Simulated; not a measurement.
# ZrBiS3: the cost of one run

Computed with an electronic-structure code (DFT PBE, scalar-relativistic, plane waves, PAW, unless a step's input says otherwise).

1 further run of the same task is left out (it didn't finish). Runs told in other sessions of the task aren't counted.

## Step 1: The structure to begin with

The structure is trigonal, space group R-3c (No. 167). The conventional cell has a = 6.156 Å, b = 6.156 Å, c = 21.350 Å, α = 90.00°, β = 90.00°, γ = 120.00°. Zr (site symmetry -3) is surrounded by 6 S at 2.91 Å. Bi (site symmetry 32) has 3 S at 1.61 Å in its first shell of neighbours. S (site symmetry 2) is surrounded by 1 Bi at 1.61 Å.

Structure file:

```xyz
10
Lattice="3.0779 1.7770 7.1165 -3.0779 1.7770 7.1165 0.0000 -3.5540 7.1165" Properties=species:S:1:pos:R:3 pbc="T T T"
Zr    0.0000    0.0000    0.0000
Zr    0.0000    0.0000   10.6748
Bi    0.0000    0.0000    5.3374
Bi    0.0000    0.0000   16.0122
S    -1.4651    1.7770   12.4539
S    -0.8064   -2.1573   12.4539
S     2.2715    0.3803   12.4539
S     1.4651   -1.7770    8.8957
S     0.8064    2.1573    8.8957
S    -2.2715   -0.3803    8.8957
```

This is candidate A: calcite type (R-3c, No. 167).

(A quick probe on a coarse mesh, which set the mesh and smearing, is not shown.)

## Step 3: Coarse relaxation (candidate A)

input.yaml

```yaml
crystal:
  lattice:
    - [3.077875398, 1.7770121896, 7.1165258503]
    - [-3.077875398, 1.7770121896, 7.1165258503]
    - [0.0, -3.5540243791, 7.1165258503]
  atoms:
    - { symbol: Zr, position: [0.0, 0.0, 0.0] }
    - { symbol: Zr, position: [0.5, 0.5, 0.5] }
    - { symbol: Bi, position: [0.25, 0.25, 0.25] }
    - { symbol: Bi, position: [0.75, 0.75, 0.75] }
    - { symbol: S, position: [0.512, 0.988, 0.25] }
    - { symbol: S, position: [0.25, 0.512, 0.988] }
    - { symbol: S, position: [0.988, 0.25, 0.512] }
    - { symbol: S, position: [0.488, 0.012, 0.75] }
    - { symbol: S, position: [0.75, 0.488, 0.012] }
    - { symbol: S, position: [0.012, 0.75, 0.488] }
basis:
  ecutwfc: 420
kpoints:
  mp_grid: { grid: [3, 3, 3] }
hamiltonian:
  xc: pbe
scf:
  occupations: { method: gaussian, width: 0.1 }
  lower_state_search: "off"
output:
  forces: true
  stress: true
  eigenvalues: true
relax:
  adjacent_minimum: "off"
  f_tol: 0.04
  max_steps: 70
  cell: { stress_tol: 0.4 }
```

Launch:

```
$ dft run input.yaml --threads 1 --pin off --max-ram 2560MiB --backend cpu --events-out ev --progress --plain --runs-dir out
```

**Question.** How long does this run take on 1 thread of Oxide Virtual Turin-like (Zen 5), shared host, and how much memory does it need?

About 75 s, with a peak of 0.6 GiB.
